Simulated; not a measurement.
# C6H8O2: geometry at several levels, part 3 of 3

Wanted for C6H8O2: geometry at several levels.

Gaussian bases.

## Step 6: Relaxation, PBE-D4/def2-SVP

Input file input.yaml:

```yaml
crystal:
  periodic: [false, false, false]
  atoms:
    - { symbol: O, position_ang: [-1.85637901, 2.36329497, -1.762364] }
    - { symbol: O, position_ang: [-0.07220537, 1.78503747, 0.24794852] }
    - { symbol: C, position_ang: [0.17328542, 0.45435686, 0.28344667] }
    - { symbol: C, position_ang: [1.11928091, -0.0254366, 1.21628122] }
    - { symbol: C, position_ang: [1.40429853, -1.39429364, 1.28828407] }
    - { symbol: C, position_ang: [0.75760909, -2.31003125, 0.43998504] }
    - { symbol: C, position_ang: [-0.18342918, -1.83315206, -0.48640867] }
    - { symbol: C, position_ang: [-0.4783374, -0.4648462, -0.57093923] }
    - { symbol: H, position_ang: [-1.38543676, 2.93027032, -2.40204299] }
    - { symbol: H, position_ang: [-2.58220977, 2.92553056, -1.43123931] }
    - { symbol: H, position_ang: [-0.73822247, 1.97028467, -0.46403844] }
    - { symbol: H, position_ang: [1.61827843, 0.70054715, 1.87525555] }
    - { symbol: H, position_ang: [2.14459945, -1.75238455, 2.0209346] }
    - { symbol: H, position_ang: [0.98467481, -3.38456893, 0.5021648] }
    - { symbol: H, position_ang: [-0.7008887, -2.53665119, -1.15770429] }
    - { symbol: H, position_ang: [-1.21554799, -0.08808757, -1.29682355] }
basis:
  gaussian: { orbitals: def2-SVP }
hamiltonian:
  xc: pbe
  dispersion: d4
relax:
  f_tol: 0.004
  max_steps: 150
```

The run is started by

```sh
$ dft run input.yaml --threads 4 --pin off --max-ram 10240MiB --backend cpu --events-out ev --progress --plain --runs-dir out
```

The log of the run:

```text
Warning: RAYON_NUM_THREADS=4 ignored (pool sized by the plan → 4); use --threads N
The last accepted step is kept in <dir> (removed where the run ends without a failure and the disk answers)
Engine: dft, aarch64-unknown-linux-gnu
Functional definition: PBE
  parameter kappa = 0.804
  parameter beta = 0.06672455060314922
  exchange = pbe_x(kappa = kappa, mu = beta*pi^2/3)
  correlation = pbe_c(beta = beta)
1698 factors; their error is unknown
mean field evaluation 1: about -10411.7544 eV, gradient 8.0e1 eV
mean field evaluation 2: about -10394.4273 eV, gradient 1.2e2 eV
mean field evaluation 4: about -10426.2961 eV, gradient 9.1e0 eV
mean field evaluation 8: about -10426.5044 eV, gradient 2.6e-1 eV
mean field evaluation 16: about -10426.4125 eV, gradient 8.2e-4 eV
mean field -10426.41254643 eV, -383.1635938052 hartree, gradient 1.2e-5 eV, S^2 0.000000; 0 other end points of the search recorded, 0 dependent functions left out
the calculation of the forces begins
reference -10426.41258319 eV, -383.1635951559 hartree; 30, 30 occupied and 122, 122 virtual orbitals, 1698 factors
relax step   1: F+E_penalty+E_count = -10426.78419352 eV  Δ(F+E_penalty+E_count) = +0.000e0 eV  max|allowed force component| = 2.148e-2 eV/Å  Δτ_max = 0.0000 Å  (34 SCF iters, accepted)
these checks for a lower state are left out or cut short: starts, cluster_reference, orbital_swaps, neighbouring_geometries, increment
1698 factors; their error is unknown
mean field -10426.41270481 eV, -383.1635996255 hartree, gradient 1.3e-5 eV, S^2 0.000000; 0 other end points of the search recorded, 0 dependent functions left out
the calculation of the forces begins
reference -10426.41274157 eV, -383.1636009761 hartree; 30, 30 occupied and 122, 122 virtual orbitals, 1698 factors
relax step   2: F+E_penalty+E_count = -10426.78432619 eV  Δ(F+E_penalty+E_count) = -1.327e-4 eV  max|allowed force component| = 1.481e-2 eV/Å  Δτ_max = 0.0112 Å  (34 SCF iters, accepted)
these checks for a lower state are left out or cut short: starts, cluster_reference, orbital_swaps, neighbouring_geometries, increment
1698 factors; their error is unknown
mean field evaluation 32: about -10426.4124 eV, gradient 3.9e-1 eV
mean field -10426.41279112 eV, -383.1636027972 hartree, gradient 1.3e-5 eV, S^2 0.000000; 0 other end points of the search recorded, 0 dependent functions left out
the calculation of the forces begins
reference -10426.41282787 eV, -383.1636041476 hartree; 30, 30 occupied and 122, 122 virtual orbitals, 1698 factors
relax step   3: F+E_penalty+E_count = -10426.78440570 eV  Δ(F+E_penalty+E_count) = -7.951e-5 eV  max|allowed force component| = 9.885e-3 eV/Å  Δτ_max = 0.0158 Å  (34 SCF iters, accepted)
these checks for a lower state are left out or cut short: starts, cluster_reference, orbital_swaps, neighbouring_geometries, increment
1698 factors; their error is unknown
mean field -10426.41280983 eV, -383.1636034849 hartree, gradient 1.3e-5 eV, S^2 0.000000; 0 other end points of the search recorded, 0 dependent functions left out
the calculation of the forces begins
reference -10426.41284657 eV, -383.1636048350 hartree; 30, 30 occupied and 122, 122 virtual orbitals, 1698 factors
relax step   4: F+E_penalty+E_count = -10426.78443447 eV  Δ(F+E_penalty+E_count) = -2.877e-5 eV  max|allowed force component| = 8.947e-3 eV/Å  Δτ_max = 0.0081 Å  (34 SCF iters, accepted)
these checks for a lower state are left out or cut short: starts, cluster_reference, orbital_swaps, neighbouring_geometries, increment
1698 factors; their error is unknown
mean field -10426.41287002 eV, -383.1636056967 hartree, gradient 1.3e-5 eV, S^2 0.000000; 0 other end points of the search recorded, 0 dependent functions left out
the calculation of the forces begins
reference -10426.41290675 eV, -383.1636070464 hartree; 30, 30 occupied and 122, 122 virtual orbitals, 1698 factors
relax step   5: F+E_penalty+E_count = -10426.78447478 eV  Δ(F+E_penalty+E_count) = -4.031e-5 eV  max|allowed force component| = 1.800e-2 eV/Å  Δτ_max = 0.0177 Å  (33 SCF iters, accepted)
these checks for a lower state are left out or cut short: starts, cluster_reference, orbital_swaps, neighbouring_geometries, increment
1698 factors; their error is unknown
mean field -10426.41292906 eV, -383.1636078664 hartree, gradient 1.3e-5 eV, S^2 0.000000; 0 other end points of the search recorded, 0 dependent functions left out
the calculation of the forces begins
reference -10426.41296577 eV, -383.1636092154 hartree; 30, 30 occupied and 122, 122 virtual orbitals, 1698 factors
relax step   6: F+E_penalty+E_count = -10426.78449827 eV  Δ(F+E_penalty+E_count) = -2.350e-5 eV  max|allowed force component| = 4.238e-2 eV/Å  Δτ_max = 0.0279 Å  (33 SCF iters, accepted)
these checks for a lower state are left out or cut short: starts, cluster_reference, orbital_swaps, neighbouring_geometries, increment
1698 factors; their error is unknown
mean field evaluation 64: about -10426.4130 eV, gradient 1.3e-5 eV
mean field -10426.41295218 eV, -383.1636087160 hartree, gradient 1.3e-5 eV, S^2 0.000000; 0 other end points of the search recorded, 0 dependent functions left out
the calculation of the forces begins
reference -10426.41298888 eV, -383.1636100648 hartree; 30, 30 occupied and 122, 122 virtual orbitals, 1698 factors
relax step   7: F+E_penalty+E_count = -10426.78452630 eV  Δ(F+E_penalty+E_count) = -2.802e-5 eV  max|allowed force component| = 2.795e-2 eV/Å  Δτ_max = 0.0029 Å  (35 SCF iters, accepted)
these checks for a lower state are left out or cut short: starts, cluster_reference, orbital_swaps, neighbouring_geometries, increment
1698 factors; their error is unknown
mean field -10426.41297060 eV, -383.1636093929 hartree, gradient 1.3e-5 eV, S^2 0.000000; 0 other end points of the search recorded, 0 dependent functions left out
the calculation of the forces begins
reference -10426.41300728 eV, -383.1636107410 hartree; 30, 30 occupied and 122, 122 virtual orbitals, 1698 factors
relax step   8: F+E_penalty+E_count = -10426.78454569 eV  Δ(F+E_penalty+E_count) = -1.940e-5 eV  max|allowed force component| = 2.306e-3 eV/Å  Δτ_max = 0.0048 Å  (34 SCF iters, accepted)
these checks for a lower state are left out or cut short: starts, cluster_reference, orbital_swaps, neighbouring_geometries, increment
1698 factors; their error is unknown
mean field -10426.41299647 eV, -383.1636103439 hartree, gradient 1.3e-5 eV, S^2 0.000000; 0 other end points of the search recorded, 0 dependent functions left out
the calculation of the forces begins
reference -10426.41303315 eV, -383.1636116916 hartree; 30, 30 occupied and 122, 122 virtual orbitals, 1698 factors
relax step   9: F+E_penalty+E_count = -10426.78456022 eV  Δ(F+E_penalty+E_count) = -1.452e-5 eV  max|allowed force component| = 2.340e-3 eV/Å  Δτ_max = 0.0129 Å  (34 SCF iters, accepted)
these checks for a lower state are left out or cut short: starts, cluster_reference, orbital_swaps, neighbouring_geometries, increment
1698 factors; their error is unknown
mean field -10426.41300675 eV, -383.1636107214 hartree, gradient 1.3e-5 eV, S^2 0.000000; 0 other end points of the search recorded, 0 dependent functions left out
the calculation of the forces begins
reference -10426.41304342 eV, -383.1636120691 hartree; 30, 30 occupied and 122, 122 virtual orbitals, 1698 factors
relax step  10: F+E_penalty+E_count = -10426.78454826 eV  Δ(F+E_penalty+E_count) = +1.196e-5 eV  max|allowed force component| = 3.767e-2 eV/Å  Δτ_max = 0.0334 Å  (34 SCF iters, rejected (line search))
these checks for a lower state are left out or cut short: starts, cluster_reference, orbital_swaps, neighbouring_geometries, increment
1698 factors; their error is unknown
mean field -10426.41301448 eV, -383.1636110057 hartree, gradient 1.3e-5 eV, S^2 0.000000; 0 other end points of the search recorded, 0 dependent functions left out
the calculation of the forces begins
reference -10426.41305115 eV, -383.1636123531 hartree; 30, 30 occupied and 122, 122 virtual orbitals, 1698 factors
relax step  11: F+E_penalty+E_count = -10426.78457220 eV  Δ(F+E_penalty+E_count) = -1.199e-5 eV  max|allowed force component| = 8.225e-3 eV/Å  Δτ_max = 0.0163 Å  (34 SCF iters, accepted)
these checks for a lower state are left out or cut short: starts, cluster_reference, orbital_swaps, neighbouring_geometries, increment
1698 factors; their error is unknown
mean field evaluation 96: about -10426.4130 eV, gradient 2.4e-4 eV
mean field -10426.41302503 eV, -383.1636113931 hartree, gradient 1.3e-5 eV, S^2 0.000000; 0 other end points of the search recorded, 0 dependent functions left out
the calculation of the forces begins
reference -10426.41306169 eV, -383.1636127404 hartree; 30, 30 occupied and 122, 122 virtual orbitals, 1698 factors
relax step  12: F+E_penalty+E_count = -10426.78457522 eV  Δ(F+E_penalty+E_count) = -3.018e-6 eV  max|allowed force component| = 1.044e-2 eV/Å  Δτ_max = 0.0114 Å  (34 SCF iters, accepted)
these checks for a lower state are left out or cut short: starts, cluster_reference, orbital_swaps, neighbouring_geometries, increment
1698 factors; their error is unknown
mean field -10426.41302382 eV, -383.1636113488 hartree, gradient 2.1e-5 eV, S^2 0.000000; 0 other end points of the search recorded, 0 dependent functions left out
the calculation of the forces begins
reference -10426.41306048 eV, -383.1636126960 hartree; 30, 30 occupied and 122, 122 virtual orbitals, 1698 factors
relax step  13: F+E_penalty+E_count = -10426.78457732 eV  Δ(F+E_penalty+E_count) = -2.101e-6 eV  max|allowed force component| = 6.032e-3 eV/Å  Δτ_max = 0.0015 Å  (23 SCF iters, accepted)
these checks for a lower state are left out or cut short: starts, cluster_reference, orbital_swaps, neighbouring_geometries, increment
1698 factors; their error is unknown
mean field -10426.41302280 eV, -383.1636113115 hartree, gradient 1.3e-5 eV, S^2 0.000000; 0 other end points of the search recorded, 0 dependent functions left out
the calculation of the forces begins
reference -10426.41305946 eV, -383.1636126585 hartree; 30, 30 occupied and 122, 122 virtual orbitals, 1698 factors
relax step  14: F+E_penalty+E_count = -10426.78457889 eV  Δ(F+E_penalty+E_count) = -1.563e-6 eV  max|allowed force component| = 5.133e-4 eV/Å  Δτ_max = 0.0042 Å  (36 SCF iters, accepted)
1698 factors; their error is unknown
mean field evaluation 128: about -10426.4130 eV, gradient 2.0e-2 eV
mean field -10426.41302280 eV, -383.1636113115 hartree, gradient 1.9e-5 eV, S^2 0.000000; 1 other end points of the search recorded, 0 dependent functions left out
the calculation of the forces begins
reference -10426.41305946 eV, -383.1636126585 hartree; 30, 30 occupied and 122, 122 virtual orbitals, 1698 factors
Total energy: -10426.78461554 eV, -383.1772670927 hartree
Atom 0 at    -1.860527     2.365162    -1.755166 Å, force     0.000065    -0.000149     0.000063 eV/Å
Atom 1 at    -0.024035     1.790960     0.206293 Å, force     0.000124    -0.000431    -0.000067 eV/Å
Atom 2 at     0.200056     0.457268     0.260584 Å, force     0.000188     0.000513    -0.000423 eV/Å
Atom 3 at     1.122373    -0.026470     1.215004 Å, force     0.000038    -0.000200     0.000182 eV/Å
Atom 4 at     1.385498    -1.398470     1.306963 Å, force    -0.000372     0.000130     0.000399 eV/Å
Atom 5 at     0.740737    -2.313867     0.456695 Å, force     0.000277     0.000044    -0.000501 eV/Å
Atom 6 at    -0.175886    -1.833104    -0.491912 Å, force    -0.000176    -0.000128     0.000329 eV/Å
Atom 7 at    -0.449589    -0.461616    -0.595757 Å, force     0.000064     0.000074    -0.000056 eV/Å
Atom 8 at    -1.470919     2.997707    -2.387893 Å, force     0.000060     0.000149    -0.000191 eV/Å
Atom 9 at    -2.610275     2.853229    -1.365398 Å, force    -0.000069    -0.000000     0.000106 eV/Å
Atom 10 at    -0.688967     1.978555    -0.506117 Å, force    -0.000226     0.000024     0.000177 eV/Å
Atom 11 at     1.620632     0.699211     1.874831 Å, force     0.000043     0.000008    -0.000054 eV/Å
Atom 12 at     2.107360    -1.759103     2.056594 Å, force     0.000038    -0.000004    -0.000042 eV/Å
Atom 13 at     0.951446    -3.390829     0.533509 Å, force    -0.000065    -0.000017     0.000073 eV/Å
Atom 14 at    -0.690390    -2.535777    -1.166351 Å, force     0.000085     0.000019    -0.000081 eV/Å
Atom 15 at    -1.168143    -0.082988    -1.339140 Å, force    -0.000074    -0.000031     0.000086 eV/Å
Dipole moment:    -0.529150     0.659943    -0.494517 e Å
```

Wall time 26 s (4 threads of Arm Neoverse V2, shared host); peak memory 0.21 GiB.

Relaxation path:

| step | E - E(step 1) (eV) | largest force component (eV/Å) |
| --- | --- | --- |
| 1 | 0.0000 | 0.0215 |
| 2 | -0.0001 | 0.0148 |
| 3 | -0.0002 | 0.0099 |
| 4 | -0.0002 | 0.0089 |
| 5 | -0.0003 | 0.0180 |
| 6 | -0.0003 | 0.0424 |
| 7 | -0.0003 | 0.0279 |
| 8 | -0.0004 | 0.0023 |
| 9 | -0.0004 | 0.0023 |
| 10 | -0.0004 | 0.0377 |
| 11 | -0.0004 | 0.0082 |
| 12 | -0.0004 | 0.0104 |
| 13 | -0.0004 | 0.0060 |
| 14 | -0.0004 | 0.0005 |

Step 1 is the start. Step 10 was tried and not accepted.

Before: Bond lengths (14 of 15 bonds, heavy atoms first): O2–C3 1.354 Å, C3–C4 1.413 Å, C4–C5 1.400 Å, C5–C6 1.406 Å, C6–C7 1.404 Å, C3–C8 1.414 Å, C7–C8 1.402 Å, O1–H9 0.976 Å, O1–H10 0.976 Å, O2–H11 0.992 Å, C4–H12 1.100 Å, C5–H13 1.101 Å, C6–H14 1.100 Å, C7–H15 1.102 Å. Angles (14 of 20 angles, heavy atoms first): O2–C3–C4 118.2°, O2–C3–C8 122.7°, C4–C3–C8 119.1°, C3–C4–C5 120.2°, C4–C5–C6 120.8°, C5–C6–C7 119.0°, C6–C7–C8 120.8°, C3–C8–C7 120.1°, C3–O2–H11 108.9°, C3–C4–H12 118.4°, C5–C4–H12 121.5°, C4–C5–H13 119.3°, C6–C5–H13 119.9°, C5–C6–H14 120.5°.

After: Bond lengths (14 of 15 bonds, heavy atoms first): O2–C3 1.353 Å, C3–C4 1.413 Å, C4–C5 1.400 Å, C5–C6 1.406 Å, C6–C7 1.404 Å, C3–C8 1.414 Å, C7–C8 1.402 Å, O1–H9 0.976 Å, O1–H10 0.976 Å, O2–H11 0.992 Å, C4–H12 1.100 Å, C5–H13 1.101 Å, C6–H14 1.100 Å, C7–H15 1.102 Å. Angles (14 of 20 angles, heavy atoms first): O2–C3–C4 118.2°, O2–C3–C8 122.7°, C4–C3–C8 119.1°, C3–C4–C5 120.2°, C4–C5–C6 120.8°, C5–C6–C7 119.0°, C6–C7–C8 120.8°, C3–C8–C7 120.1°, C3–O2–H11 109.0°, C3–C4–H12 118.4°, C5–C4–H12 121.5°, C4–C5–H13 119.3°, C6–C5–H13 119.9°, C5–C6–H14 120.5°.

## Step 7: Geometries side by side

| level | O2–C3 (Å) | C3–C4 (Å) | C3–C8 (Å) | rotational constants (MHz) | dipole (D) | CPU time |
| --- | --- | --- | --- | --- | --- | --- |
| HF/STO-3G | 1.3830 | 1.4003 | 1.3959 | 4333.4, 1178.2, 930.37 | 3.66 | 20 s |
| HF/6-31G* | 1.3462 | 1.3902 | 1.3884 | 4386.7, 1083, 872.03 | 3.91 | 65 s |
| LDA/def2-SVP | 1.3338 | 1.4030 | 1.4053 | 4239.3, 1221.6, 952.71 | 5.32 | 66 s |
| PBE-D4/def2-SVP | 1.3535 | 1.4127 | 1.4141 | 4208.5, 1152.6, 908.69 | 4.71 | 97 s |

Constants are for the commonest isotopes at the equilibrium geometry; times are CPU times of the relaxations.

## Step 8: Summary of results

This closing draws on all 3 parts.

| quantity | value |
| --- | --- |
| O2–C3 at PBE-D4/def2-SVP | 1.353 Å |
| C3–C4 at PBE-D4/def2-SVP | 1.413 Å |
| C3–C8 at PBE-D4/def2-SVP | 1.414 Å |

In words: The O–C distance spreads over 0.049 Å, from LDA/def2-SVP (shortest) to HF/STO-3G.
